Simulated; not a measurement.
# Hg⁴⁺ in [Kr] 4d10 4f14 5s1.5 5p6 5d8 6d0.5: an all-electron calculation

Aim: the levels, the sizes of the orbitals and the parts of the energy of the mercury ion Hg4+.

The numbers are computed with a radial shooting solver on a logarithmic mesh, Libxc functionals (Dirac Kohn-Sham, RPBE, spin-unpolarised, spherical densities, finite nucleus; open shells fill j = l - 1/2 first), except any that are marked as measured or tabulated.

### 1 The system

| Item | Value |
| --- | --- |
| element | mercury (Z = 80) |
| charge | +4 |
| electrons | 76 |
| configuration | [Kr] 4d10 4f14 5s1.5 5p6 5d8 6d0.5 |
| nuclear rms radius | 5.4648 fm |

In the logs a row gives level, spin channel, occupation and eigenvalue; Etot, Ekin, Encl (electron-nucleus), Eh (Hartree) and Exc are energies, all in hartree; err is the last residual, it the number of iterations.

### 2 Self-consistent calculation

Input:

```text
Z 80
configuration [Kr] 4d10 4f14 5s1.5 5p6 5d8 6d0.5 6s0 6p0
relativity Dirac
functional rpbe,pbe
spin unpolarised
j_filling energy
nucleus finite rms 5.4648 fm
c 137.035999084
```

Standard output:

```text
1s1/2   1   2.0000       -3052.29562652
2s1/2   1   2.0000        -542.30789964
2p1/2   1   2.0000        -520.53130136
2p3/2   1   4.0000        -448.96277549
3s1/2   1   2.0000        -130.29280640
3p1/2   1   2.0000        -120.45257807
3p3/2   1   4.0000        -104.59916961
3d3/2   1   4.0000         -88.26399881
3d5/2   1   6.0000         -84.86669246
4s1/2   1   2.0000         -30.29299515
4p1/2   1   2.0000         -26.06684593
4p3/2   1   4.0000         -22.23882663
4d3/2   1   4.0000         -15.32076388
4d5/2   1   6.0000         -14.60656788
4f5/2   1   6.0000          -5.70258011
4f7/2   1   8.0000          -5.54796682
5s1/2   1   1.5000          -6.37548042
5p1/2   1   2.0000          -4.96497431
5p3/2   1   4.0000          -4.26977728
5d3/2   1   4.0000          -2.30037652
5d5/2   1   4.0000          -2.21473954
6d3/2   1   0.5000          -0.84861916
6d5/2   1   0.0000          -0.83534020
6s1/2   1   0.0000          -1.75823471
6p1/2   1   0.0000          -1.40237989
6p3/2   1   0.0000          -1.29177172
Etot -19651.046250644686
Ekin 22654.090133240206
Encl -49405.69232329143
Eh 7472.76336417016
Exc -372.2074247636282
err 1.432298638470937e-08
it 14
```

### 3 Shells

Sizes of the orbitals, from the radial functions (bohr):

```csv
level,occupation,energy (eV),<r>,outermost maximum (interpolated),90 % within,nodes
1s1/2,2,-83057,0.01659,0.0102,0.0304,0
2s1/2,2,-14756.9,0.06926,0.0594,0.109,1
2p1/2,2,-14164.4,0.05693,0.0436,0.0950,0
2p3/2,4,-12216.9,0.06560,0.0511,0.107,0
3s1/2,2,-3545.4,0.1801,0.167,0.265,2
3p1/2,2,-3277.7,0.1704,0.156,0.257,1
3p3/2,4,-2846.3,0.1863,0.171,0.279,1
3d3/2,4,-2401.8,0.1621,0.133,0.252,0
3d5/2,6,-2309.3,0.1669,0.137,0.258,0
4s1/2,2,-824.31,0.3991,0.376,0.573,3
4p1/2,2,-709.32,0.4011,0.374,0.583,2
4p3/2,4,-605.15,0.4351,0.405,0.631,2
4d3/2,4,-416.90,0.4422,0.398,0.660,1
4d5/2,6,-397.46,0.4533,0.407,0.676,1
5s1/2,1.5,-173.49,0.8955,0.827,1.28,4
4f5/2,6,-155.18,0.4778,0.364,0.764,0
4f7/2,8,-150.97,0.4845,0.369,0.774,0
5p1/2,2,-135.10,0.9588,0.870,1.38,3
5p3/2,4,-116.19,1.046,0.946,1.51,3
5d3/2,4,-62.596,1.292,1.10,1.92,2
5d5/2,4,-60.266,1.328,1.13,1.97,2
6s1/2,0,-47.844,2.081,1.90,2.95,5
6p1/2,0,-38.161,2.359,2.15,3.36,4
6p3/2,0,-35.151,2.545,2.34,3.61,4
6d3/2,0.5,-23.092,3.374,3.10,4.82,3
6d5/2,0,-22.731,3.432,3.16,4.90,3
```

The radial density on a logarithmic grid:

```csv
r (bohr),4πr²ρ (e/bohr)
0.000858,8.999
0.00136,17.68
0.00217,33.03
0.00343,56.68
0.00545,87.23
0.00866,112.1
0.0138,113.9
0.0219,102.9
0.0349,126.2
0.0554,147.9
0.0882,117.8
0.140,139.7
0.223,86.55
0.355,91.60
0.564,48.21
0.897,22.21
1.43,9.359
2.27,1.135
3.61,0.1965
5.74,0.02065
```

Radial Coulomb (F) and exchange (G) integrals, eV:

```csv
integral,shells,value
F0,"6d3/2, 6d3/2",7.243
F2,"6d3/2, 6d3/2",3.961
F4,"6d3/2, 6d3/2",2.716
F0,"6d3/2, 5d5/2",9.097
F2,"6d3/2, 5d5/2",2.369
F4,"6d3/2, 5d5/2",1.100
G0,"6d3/2, 5d5/2",0.487
G2,"6d3/2, 5d5/2",0.693
G4,"6d3/2, 5d5/2",0.586
F0,"6d3/2, 5d3/2",9.127
```

X-ray form factor f at sin θ/λ (1/Å): 0.05: 75.30, 0.15: 70.63, 0.25: 63.84, 0.4: 53.45, 0.6: 42.80, 1: 29.12, 1.5: 19.31.

### 4 What came out

| quantity | value |
| --- | --- |
| total energy | -19651.0463 hartree |
| exchange-correlation share of it | 1.89 % |
| −T/E | 1.1528 |
| highest occupied level | 6d3/2, -23.092 eV |
| most extended occupied level | 6d3/2, <r> = 3.37 bohr |
| radius at density 0.001 e/bohr³ | 3.75 bohr |
| maxima of the radial density | 4 |

What this shows: 6 principal shells are occupied and 4 maxima appear in the radial density; where shells overlap, one shows as a shoulder or not at all. Relativity lifts −T/E to 1.153. This is not the tabulated ground configuration, so its levels and sizes aren't those of the ground state, and no measured value stands beside it.

The run behind this took 0.27 s of wall time on one thread (processor not recorded).
